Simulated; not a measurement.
# Si2Bi: one candidate structure, part 2 of 3

Aim: relax Si2Bi from this start, CaC2 type (I4/mmm, No. 139), and see where it ends.

DFT PBE, scalar-relativistic, plane waves, PAW. Earlier steps stand in the parts before.

## (4) The relaxation

Input file input.yaml:

```yaml
crystal:
  lattice:
    - [-2.0443366942, 2.0443366942, 4.2069834322]
    - [2.0443366942, -2.0443366942, 4.2069834322]
    - [2.0443366942, 2.0443366942, -4.2069834322]
  atoms:
    - { symbol: Si, position: [0.6444205129, 0.6444205129, 0.0] }
    - { symbol: Si, position: [0.3555794871, 0.3555794871, 0.0] }
    - { symbol: Bi, position: [0.0, 0.0, 0.0] }
basis:
  ecutwfc: 420
kpoints:
  mp_grid: { grid: [16, 16, 16] }
hamiltonian:
  xc: pbe
scf:
  occupations: { method: gaussian, width: 0.1 }
output:
  forces: true
  stress: true
  eigenvalues: true
  write_density: true
  write_potential: true
  elf: true
  volumetric_format: npy
relax:
  adjacent_minimum: "off"
  f_tol: 0.01
  max_steps: 80
  cell: { stress_tol: 0.05 }
```

Command:

```
$ dft run input.yaml --threads 1 --pin off --max-ram 2560MiB --backend cpu --events-out ev --progress --plain --runs-dir out
```

What it wrote:

```text
Warning: RAYON_NUM_THREADS=1 ignored (pool sized by the plan → 1); use --threads N
Engine: dft, aarch64-unknown-linux-gnu
Pseudopotentials: kind: paw
Pseudopotential: Si, paw, valence charge 4, recommended cutoff 420 eV (normal), Si.paw
Pseudopotential: Bi, paw, valence charge 15, recommended cutoff 420 eV (normal), Bi.paw
Functional definition: PBE
  parameter kappa = 0.804
  parameter beta = 0.06672455060314922
  exchange = pbe_x(kappa = kappa, mu = beta*pi^2/3)
  correlation = pbe_c(beta = beta)
Crystal: 3 atoms, lattice volume = 70.329 Å³
Basis set: ecut = 420 eV, 1363 PW (Γ), exchange–correlation on 72×72×72 points (8 copies of the dense FFT grid, shifted against one another)
Bands: 16, of which v1, the nominal top of the filled ones, is band 12 counted from 1 (11 counted from 0)
Symmetry: 16 space group operations
Space group: I4/mmm (ITA 139), of the structure as read, at distance tolerance 4.1e-5 Å
k-points: 349 of 4096
Non-local potential: Si, projectors of the file, l = 0: 2, l = 1: 2, l = 2: 2
Non-local potential: Bi, projectors of the file, l = 0: 2, l = 1: 2, l = 2: 2, l = 3: 2
PAW form: soft (Blöchl's): semilocal exchange-correlation on the pseudo side does not see the compensation charge
PAW one-centre angular grid: Si, 110 points (default); XC on 64 Gauss nodes
PAW one-centre angular grid: Bi, 590 points (default); XC on 64 Gauss nodes
Initial density: superposition of atomic densities (neutral atoms: chi_scale 0, normalization atom), corrected by the library's trained network
Initial wavefunctions: pseudopotential atomic-orbital guess
Functional: x = pbe(κ = 0.804, μ = 0.2195149727645171), c = pbe(β = 0.06672455060314922)
SCF iter   1: F=—  HF=-13666.004187 eV  |F-HF|=—  |Δ(HF+E_count)|=         —  Δρ=1.56e-3  dr2=3.16e-3  ethr=1.77e-3  ⟨swp⟩=5.7  Hψ=31251  notcnv=0
preconditioner: auto → Kerker (q_TF=auto, 2.265 Å⁻¹)  [metal: Δε(μ)=0.005 eV  Ē_g=7.712 eV  σ=0.100 eV  W_gap=0.03  n_scr=14 (ndim 8)  ℏωp=16.0 eV  f_vac=0.000  D(μ)=1.68/eV (n_scr^D=10)]
SCF iter   2: F=—  HF=-13666.003083 eV  |F-HF|=—  |Δ(HF+E_count)|=   1.10e-3  Δρ=9.10e-4  dr2=1.25e-3  ethr=1.37e-5  ⟨swp⟩=2.3  Hψ=11142  notcnv=0
SCF iter   3: F=—  HF=-13666.002959 eV  |F-HF|=—  |Δ(HF+E_count)|=   1.24e-4  Δρ=2.88e-4  dr2=7.97e-5  ethr=5.43e-6  ⟨swp⟩=2.0  Hψ=6988  notcnv=0
SCF iter   4: F=—  HF=-13666.002953 eV  |F-HF|=—  |Δ(HF+E_count)|=   5.25e-6  Δρ=1.16e-4  dr2=8.61e-6  ethr=3.46e-7  ⟨swp⟩=2.8  Hψ=9685  notcnv=0
SCF iter   5: F=—  HF=-13666.002954 eV  |F-HF|=—  |Δ(HF+E_count)|=   4.37e-7  Δρ=4.08e-5  dr2=1.15e-6  ethr=3.74e-8  ⟨swp⟩=2.0  Hψ=9381  notcnv=0
SCF iter   6: F=—  HF=-13666.002953 eV  |F-HF|=—  |Δ(HF+E_count)|=   4.11e-7  Δρ=1.29e-5  dr2=1.21e-7  ethr=4.99e-9  ⟨swp⟩=2.8  Hψ=9805  notcnv=0
SCF iter   7: F=-13666.002953 eV  HF=-13666.002953 eV  |F-HF|=2.21e-9  |Δ(HF+E_count)|=   4.30e-8  Δρ=2.09e-6  dr2=3.83e-9  ethr=4.35e-10  ⟨swp⟩=10.6  Hψ=39078  notcnv=0
SCF 1 converged in 7 iterations: F = -13666.002953 eV  dr2 = 3.83e-9
relax step   1: F+E_penalty+E_count = -13666.00295333 eV  Δ(F+E_penalty+E_count) = +0.000e0 eV  max|allowed force component| = 1.012e-1 eV/Å  Δτ_max = 0.0000 Å  P = -0.583 GPa  Ω = 70.329 Å³  (7 SCF iters, dr2 threshold 1.00e-7 eV, accepted)
[... from here on, the SCF cycles and remarks between the steps are left out ...]
relax step   2: F+E_penalty+E_count = -13666.00922776 eV  Δ(F+E_penalty+E_count) = -6.274e-3 eV  max|allowed force component| = 1.545e-1 eV/Å  Δτ_max = 0.0088 Å  P = +0.614 GPa  Ω = 68.501 Å³  energy of the carried Pulay correction = +3.171e-4 eV  (5 SCF iters, dr2 threshold 3.00e-7 eV, accepted)
relax step   3: F+E_penalty+E_count = -13666.01775497 eV  Δ(F+E_penalty+E_count) = -8.527e-3 eV  max|allowed force component| = 2.886e-2 eV/Å  Δτ_max = 0.0449 Å  P = -0.047 GPa  Ω = 68.071 Å³  energy of the carried Pulay correction = +3.929e-4 eV  (5 SCF iters, dr2 threshold 3.00e-7 eV, accepted)
relax step   4: F+E_penalty+E_count = -13666.01976677 eV  Δ(F+E_penalty+E_count) = -2.012e-3 eV  max|allowed force component| = 3.726e-3 eV/Å  Δτ_max = 0.0078 Å  P = +0.033 GPa  Ω = 67.641 Å³  energy of the carried Pulay correction = +4.692e-4 eV  (4 SCF iters, dr2 threshold 3.00e-7 eV, accepted)
relax step   5: F+E_penalty+E_count = -13666.02070279 eV  Δ(F+E_penalty+E_count) = -9.360e-4 eV  max|allowed force component| = 3.519e-2 eV/Å  Δτ_max = 0.0135 Å  P = +0.072 GPa  Ω = 67.192 Å³  energy of the carried Pulay correction = +5.493e-4 eV  (5 SCF iters, dr2 threshold 1.67e-7 eV, accepted)
relax step   6: F+E_penalty+E_count = -13666.02293121 eV  Δ(F+E_penalty+E_count) = -2.228e-3 eV  max|allowed force component| = 8.380e-2 eV/Å  Δτ_max = 0.0284 Å  P = +0.241 GPa  Ω = 66.465 Å³  energy of the carried Pulay correction = +6.803e-4 eV  (5 SCF iters, dr2 threshold 7.74e-8 eV, accepted)
relax step   7: F+E_penalty+E_count = -13666.03904572 eV  Δ(F+E_penalty+E_count) = -1.611e-2 eV  max|allowed force component| = 2.238e-1 eV/Å  Δτ_max = 0.0521 Å  P = +0.658 GPa  Ω = 65.220 Å³  energy of the carried Pulay correction = +9.079e-4 eV  (5 SCF iters, dr2 threshold 3.00e-7 eV, accepted)
relax step   8: F+E_penalty+E_count = -13666.21588723 eV  Δ(F+E_penalty+E_count) = -1.768e-1 eV  max|allowed force component| = 6.158e-1 eV/Å  Δτ_max = 0.1407 Å  P = +2.176 GPa  Ω = 61.963 Å³  energy of the carried Pulay correction = +1.523e-3 eV  (6 SCF iters, dr2 threshold 3.00e-7 eV, accepted)
relax step   9: F+E_penalty+E_count = -13666.55000708 eV  Δ(F+E_penalty+E_count) = -3.341e-1 eV  max|allowed force component| = 4.576e-1 eV/Å  Δτ_max = 0.1566 Å  P = +3.143 GPa  Ω = 60.075 Å³  energy of the carried Pulay correction = +1.894e-3 eV  (6 SCF iters, dr2 threshold 3.00e-7 eV, accepted)
relax step  10: F+E_penalty+E_count = -13666.73252498 eV  Δ(F+E_penalty+E_count) = -1.825e-1 eV  max|allowed force component| = 6.375e-2 eV/Å  Δτ_max = 0.1182 Å  P = +5.046 GPa  Ω = 59.050 Å³  energy of the carried Pulay correction = +2.100e-3 eV  (6 SCF iters, dr2 threshold 3.00e-7 eV, accepted)
relax step  11: F+E_penalty+E_count = -13666.81947752 eV  Δ(F+E_penalty+E_count) = -8.695e-2 eV  max|allowed force component| = 1.498e-1 eV/Å  Δτ_max = 0.0343 Å  P = -0.336 GPa  Ω = 63.043 Å³  energy of the carried Pulay correction = +1.316e-3 eV  (6 SCF iters, dr2 threshold 3.00e-7 eV, accepted)
relax step  12: F+E_penalty+E_count = -13666.83103675 eV  Δ(F+E_penalty+E_count) = -1.156e-2 eV  max|allowed force component| = 1.664e-2 eV/Å  Δτ_max = 0.0492 Å  P = +0.549 GPa  Ω = 62.882 Å³  energy of the carried Pulay correction = +1.346e-3 eV  (5 SCF iters, dr2 threshold 3.00e-7 eV, accepted)
relax step  13: F+E_penalty+E_count = -13666.83275233 eV  Δ(F+E_penalty+E_count) = -1.716e-3 eV  max|allowed force component| = 3.122e-2 eV/Å  Δτ_max = 0.0023 Å  P = -0.011 GPa  Ω = 63.368 Å³  energy of the carried Pulay correction = +1.254e-3 eV  (4 SCF iters, dr2 threshold 3.00e-7 eV, accepted)
relax step  14: F+E_penalty+E_count = -13666.83350764 eV  Δ(F+E_penalty+E_count) = -7.553e-4 eV  max|allowed force component| = 1.802e-2 eV/Å  Δτ_max = 0.0091 Å  P = -0.068 GPa  Ω = 63.579 Å³  energy of the carried Pulay correction = +1.214e-3 eV  (4 SCF iters, dr2 threshold 3.00e-7 eV, accepted)
relax step  15: F+E_penalty+E_count = -13666.83372708 eV  Δ(F+E_penalty+E_count) = -2.194e-4 eV  max|allowed force component| = 3.652e-3 eV/Å  Δτ_max = 0.0089 Å  P = +0.007 GPa  Ω = 63.670 Å³  energy of the carried Pulay correction = +1.197e-3 eV  (5 SCF iters, dr2 threshold 6.57e-8 eV, accepted)
relax step  16: F+E_penalty+E_count = -13666.87304313 eV  Δ(F+E_penalty+E_count) = -3.932e-2 eV  max|allowed force component| = 8.434e-3 eV/Å  Δτ_max = 0.0000 Å  P = +0.870 GPa  Ω = 63.670 Å³  stress off target by 2.51e0 GPa  SCF on the basis re-selected at this cell (its energy is not comparable with the rows above)  (7 SCF iters)
relax step  17: F+E_penalty+E_count = -13666.92538180 eV  Δ(F+E_penalty+E_count) = -5.234e-2 eV  max|allowed force component| = 8.189e-2 eV/Å  Δτ_max = 0.1455 Å  P = +0.843 GPa  Ω = 66.542 Å³  energy of the carried Pulay correction = -5.198e-4 eV  (6 SCF iters, dr2 threshold 3.00e-7 eV, accepted)
relax step  18: F+E_penalty+E_count = -13666.98734782 eV  Δ(F+E_penalty+E_count) = -6.197e-2 eV  max|allowed force component| = 7.695e-2 eV/Å  Δτ_max = 0.1396 Å  P = +0.280 GPa  Ω = 69.396 Å³  energy of the carried Pulay correction = -1.015e-3 eV  (6 SCF iters, dr2 threshold 3.00e-7 eV, accepted)
relax step  19: F+E_penalty+E_count = -13667.03864156 eV  Δ(F+E_penalty+E_count) = -5.129e-2 eV  max|allowed force component| = 8.263e-2 eV/Å  Δτ_max = 0.0285 Å  P = +0.566 GPa  Ω = 69.924 Å³  energy of the carried Pulay correction = -1.119e-3 eV  (5 SCF iters, dr2 threshold 3.00e-7 eV, accepted)
relax step  20: F+E_penalty+E_count = -13667.01820084 eV  Δ(F+E_penalty+E_count) = +2.044e-2 eV  max|allowed force component| = 5.570e-1 eV/Å  Δτ_max = 0.1105 Å  P = -0.426 GPa  Ω = 71.937 Å³  energy of the carried Pulay correction = -1.460e-3 eV  (6 SCF iters, dr2 threshold 3.00e-7 eV, rejected (line search))
relax step  21: F+E_penalty+E_count = -13667.05275083 eV  Δ(F+E_penalty+E_count) = -1.411e-2 eV  max|allowed force component| = 5.898e-2 eV/Å  Δτ_max = 0.0291 Å  P = +0.253 GPa  Ω = 70.685 Å³  energy of the carried Pulay correction = -1.251e-3 eV  (9 SCF iters, accepted)
relax step  22: F+E_penalty+E_count = -13667.06258615 eV  Δ(F+E_penalty+E_count) = -9.835e-3 eV  max|allowed force component| = 3.002e-2 eV/Å  Δτ_max = 0.0355 Å  P = +0.243 GPa  Ω = 71.069 Å³  energy of the carried Pulay correction = -1.322e-3 eV  (5 SCF iters, dr2 threshold 3.00e-7 eV, accepted)
relax step  23: F+E_penalty+E_count = -13667.06343767 eV  Δ(F+E_penalty+E_count) = -8.515e-4 eV  max|allowed force component| = 5.504e-4 eV/Å  Δτ_max = 0.0092 Å  P = -0.167 GPa  Ω = 71.735 Å³  energy of the carried Pulay correction = -1.436e-3 eV  (4 SCF iters, dr2 threshold 3.00e-7 eV, accepted)
relax step  24: F+E_penalty+E_count = -13667.06380831 eV  Δ(F+E_penalty+E_count) = -3.706e-4 eV  max|allowed force component| = 1.832e-2 eV/Å  Δτ_max = 0.0109 Å  P = -0.023 GPa  Ω = 71.406 Å³  energy of the carried Pulay correction = -1.378e-3 eV  (4 SCF iters, dr2 threshold 3.00e-7 eV, accepted)
relax step  25: F+E_penalty+E_count = -13667.06426897 eV  Δ(F+E_penalty+E_count) = -4.607e-4 eV  max|allowed force component| = 6.583e-3 eV/Å  Δτ_max = 0.0067 Å  P = +0.003 GPa  Ω = 71.459 Å³  energy of the carried Pulay correction = -1.389e-3 eV  (4 SCF iters, dr2 threshold 1.29e-7 eV, accepted)
relax step  26: F+E_penalty+E_count = -13667.07111685 eV  Δ(F+E_penalty+E_count) = -6.848e-3 eV  max|allowed force component| = 9.647e-3 eV/Å  Δτ_max = 0.0000 Å  P = +0.158 GPa  Ω = 71.459 Å³  stress off target by 4.29e-1 GPa  SCF on the basis re-selected at this cell (its energy is not comparable with the rows above)  (6 SCF iters)
relax step  27: F+E_penalty+E_count = -13667.07144844 eV  Δ(F+E_penalty+E_count) = -3.316e-4 eV  max|allowed force component| = 2.289e-3 eV/Å  Δτ_max = 0.0017 Å  P = +0.024 GPa  Ω = 71.670 Å³  energy of the carried Pulay correction = -3.298e-5 eV  (3 SCF iters, dr2 threshold 3.00e-7 eV, accepted)
relax step  28: F+E_penalty+E_count = -13667.07145857 eV  Δ(F+E_penalty+E_count) = -1.013e-5 eV  max|allowed force component| = 9.045e-4 eV/Å  Δτ_max = 0.0003 Å  P = +0.001 GPa  Ω = 71.711 Å³  energy of the carried Pulay correction = -3.944e-5 eV  (4 SCF iters, dr2 threshold 1.85e-8 eV, accepted)
relax step  29: F+E_penalty+E_count = -13667.07149676 eV  Δ(F+E_penalty+E_count) = -3.819e-5 eV  max|allowed force component| = 9.046e-4 eV/Å  Δτ_max = 0.0000 Å  P = +0.000 GPa  Ω = 71.711 Å³  stress off target by 2.17e-3 GPa  SCF on the basis re-selected at this cell (its energy is not comparable with the rows above)  (5 SCF iters)
basis re-selected at this cell: Δ(F+E_penalty+E_count) = -3.819e-5 eV, ΔP = -0.001 GPa vs the last step (what re-selecting the basis moved, of the pressure what is left beyond the Pulay correction that the steps carried, after the strain that the cell walked since its last selection, with what the two solves' SCF thresholds leave and, on support functions, any second-order correction that the steps lacked; it is no measure of the basis error at this ecutwfc). This SCF's stress stands 2.17e-3 GPa from its target on what of the cell is left free (relax.cell.stress_tol is 5.00e-2 GPa) and its largest allowed force component is 9.05e-4 eV/Å (relax.f_tol is 1.00e-2 eV/Å): within both
SCF converged after 5 iterations
Free energy (F): -13667.071497 eV
Harris-Foulkes:  -13667.071497 eV  (|F-HF|=0.00e0)
Internal energy: -13667.066007 eV  (E = F + TS)
E sigma→0 (E₀):  -13667.068752 eV
Entropy (-TS):   -0.005490 eV (-1.830 meV/atom)
Fermi energy:    8.413317 eV
--- Per-component energies (eV) ---
  E_band       = -100.334148
  E_kinetic    = 381.286055
  E_local      = -1782.268601  (includes V_loc(G=0)·N_el)
  E_nonlocal   = 611.534054
  E_hartree    = 608.391295
  E_xc         = -261.068459
  E_vxc        = -236.951259  (∫ρ·V_xc dr)
  E_paw        = -11688.260449  (= ΣΔE_a)
  E_vpaw       = -290.716519  (= ΣTr[D̂ρ^β])
  E_aug_tail   = -0.000415  (compensation charges beyond the density's cutoff)
  E_ewald      = -1536.679487
  E_smearing   = -0.005490  (= −TS)
  E_closure    = -0.000000  (closes the sum)
  Σ components = -13667.071497   (vs F -13667.071497, Δ=0.00e0)
--- Forces (eV/Å), atoms counted from 1 ---
  atom   1  Si     0.00000000    -0.00000000     0.00090462
  atom   2  Si     0.00000000    -0.00000000    -0.00090462
  atom   3  Bi     0.00000000     0.00000000     0.00000000
  max |Σ_I F_I| component: 5.55e-17 eV/Å
--- Stress (GPa, compression-positive) ---
       -0.000468       0.000000       0.000000
        0.000000      -0.000468      -0.000000
        0.000000      -0.000000       0.002166
  P = ⅓ Tr σ = 0.0004 GPa (0.004 kbar)
--- Band table (eV; the first three rows and the last of 349) ---
  k-point 0: bands = ["-14.4052", "-14.3269", "-14.2150", "-14.2150", "-14.1937", "-4.2776", "-2.1447", "2.5822", "7.6278", "7.6278", "9.7072", "11.4637", "11.4637", "11.5271", "11.7239", "12.2297"]
  k-point 1: bands = ["-14.3945", "-14.3226", "-14.2173", "-14.2171", "-14.1979", "-4.1883", "-2.0576", "2.6548", "7.0231", "7.2054", "10.4364", "10.7032", "10.9942", "11.8458", "12.1340", "12.4347"]
  k-point 2: bands = ["-14.3638", "-14.3106", "-14.2237", "-14.2231", "-14.2099", "-3.9235", "-1.7983", "2.8540", "6.0832", "6.3581", "9.5628", "10.0033", "11.5315", "12.3632", "12.4283", "13.5318"]
  k-point 348: bands = ["-14.4052", "-14.3262", "-14.2150", "-14.2150", "-14.1937", "-3.6267", "-3.3180", "5.5727", "6.0976", "7.5280", "7.5280", "9.7305", "11.4982", "12.0561", "12.0561", "14.3842"]
--- Relaxed structure (26 steps of the walk, 25 accepted, 3 SCFs on fresh bases) ---
  F+E_penalty+E_count = -13667.07149676 eV   max|allowed force component| = 9.046e-4 eV/Å   (the final SCF, on the basis selected at the relaxed cell)
  cell:  # Å, volume = 71.7113 Å³
    - [-1.6939135251410877, 1.6939135251410877, 6.248056487021625]
    - [1.6939135251410877, -1.6939135251410877, 6.248056487021625]
    - [1.6939135251410877, 1.6939135251410877, -6.248056487021625]
  atoms:
    - { symbol: Si, position: [0.7704382165360681, 0.7704382165360681, -1.693984392153474e-33] }
    - { symbol: Si, position: [0.22956178346393197, 0.22956178346393197, -2.0850137724255165e-34] }
    - { symbol: Bi, position: [-5.497917146362998e-19, -5.497917146363001e-19, -3.173388695856119e-34] }
```

It took 15 min on 1 thread of Arm Neoverse V1, shared host; peak memory 0.69 GiB.

Step by step:

```
step  energy from step 1 (eV/cell)  largest force component (eV/Å)  pressure (GPa)  volume (Å³)
   1                        0.0000                          0.1012           -0.58        70.33
   2                       -0.0063                          0.1545            0.61        68.50
   3                       -0.0148                          0.0289           -0.05        68.07
   4                       -0.0168                          0.0037            0.03        67.64
   5                       -0.0178                          0.0352            0.07        67.19
   6                       -0.0200                          0.0838            0.24        66.47
   7                       -0.0361                          0.2238            0.66        65.22
   8                       -0.2129                          0.6158            2.18        61.96
   9                       -0.5471                          0.4576            3.14        60.07
  10                       -0.7296                          0.0637            5.05        59.05
  11                       -0.8165                          0.1498           -0.34        63.04
  12                       -0.8281                          0.0166            0.55        62.88
  13                       -0.8298                          0.0312           -0.01        63.37
  14                       -0.8306                          0.0180           -0.07        63.58
  15                       -0.8308                          0.0037            0.01        63.67
  16                       -0.8701                          0.0084            0.87        63.67
  17                       -0.9224                          0.0819            0.84        66.54
  18                       -0.9844                          0.0770            0.28        69.40
  19                       -1.0357                          0.0826            0.57        69.92
  20                       -1.0152                          0.5571           -0.43        71.94
  21                       -1.0498                          0.0590            0.25        70.69
  22                       -1.0596                          0.0300            0.24        71.07
  23                       -1.0605                          0.0006           -0.17        71.74
  24                       -1.0609                          0.0183           -0.02        71.41
  25                       -1.0613                          0.0066            0.00        71.46
  26                       -1.0682                          0.0096            0.16        71.46
  27                       -1.0685                          0.0023            0.02        71.67
  28                       -1.0685                          0.0009            0.00        71.71
  29                       -1.0685                          0.0009            0.00        71.71
```

Step 1 is the start. Steps 16, 26, 29 each repeat the geometry before them on a plane-wave basis chosen anew, so the energy can jump there without any move. Step 20 was tried and not accepted.

Lengths and angles in the start's conventional setting:

|  | before | after | change |
| --- | --- | --- | --- |
| a (Å) | 4.089 | 3.388 | -17.1 % |
| b (Å) | 4.089 | 3.388 | -17.1 % |
| c (Å) | 8.414 | 12.496 | +48.5 % |
| volume (Å³/atom) | 23.44 | 23.90 | +2.0 % |
| shortest distance (Å) | 2.430 | 2.449 | +0.8 % |
| space group (0.01 Å) | I4/mmm | I4/mmm | same |

The run keeps the 16 symmetry operations of the start, so it could not have lowered the symmetry.

The maps below are laid out on this run's own conventional cell (a, b, c = 3.388, 3.388, 12.496 Å).

Density in a lattice plane of the grid's cell (edges 3.39 and 12.50 Å, at 0.000 of the third edge), which holds Si and Bi.

Ten even steps from ' ' (0.03 e/Å³) to '@' (8.21 e/Å³):
```
==..      ..
            
            
            
            
            
            
            
            
            
            
            
            
            
            
            
            
            
==..      ..
@@++      ++
```
Columns run along the first of these edges and rows up along the second, over one cell in 6 and 20 even steps from the bottom left corner. Atoms in the plane (fractional): Si at (0.00, 0.77), Si at (0.00, 0.23), Bi at (0.00, 0.00).

ELF in the same plane.

Ten even steps from ' ' (0.04) to '@' (0.81):
```
--++==--==++
++==::  ::==
@@%%--  --%%
==**++..++**
==****::****
**##==..==##
--::      ::
            
  ..::--::..
  ..--==--..
  ..::--::..
            
--::      ::
**##==..==##
==****::****
==**++..++**
@@%%--  --%%
++==::  ::==
--++==--==++
**::======::
```
Columns run along the first of these edges and rows up along the second, over one cell in 6 and 20 even steps from the bottom left corner. Atoms in the plane (fractional): Si at (0.00, 0.77), Si at (0.00, 0.23), Bi at (0.00, 0.00).

Both are smooth fields of the valence electrons: close to the nuclei they are not physical.

The highest ELF values outside the cores: 0.87 on the Si–Si line, 1.1 Å from Si; 0.83 in the shell around Si, 0.9 Å from Si.

(Continued in part 3 of 3.)
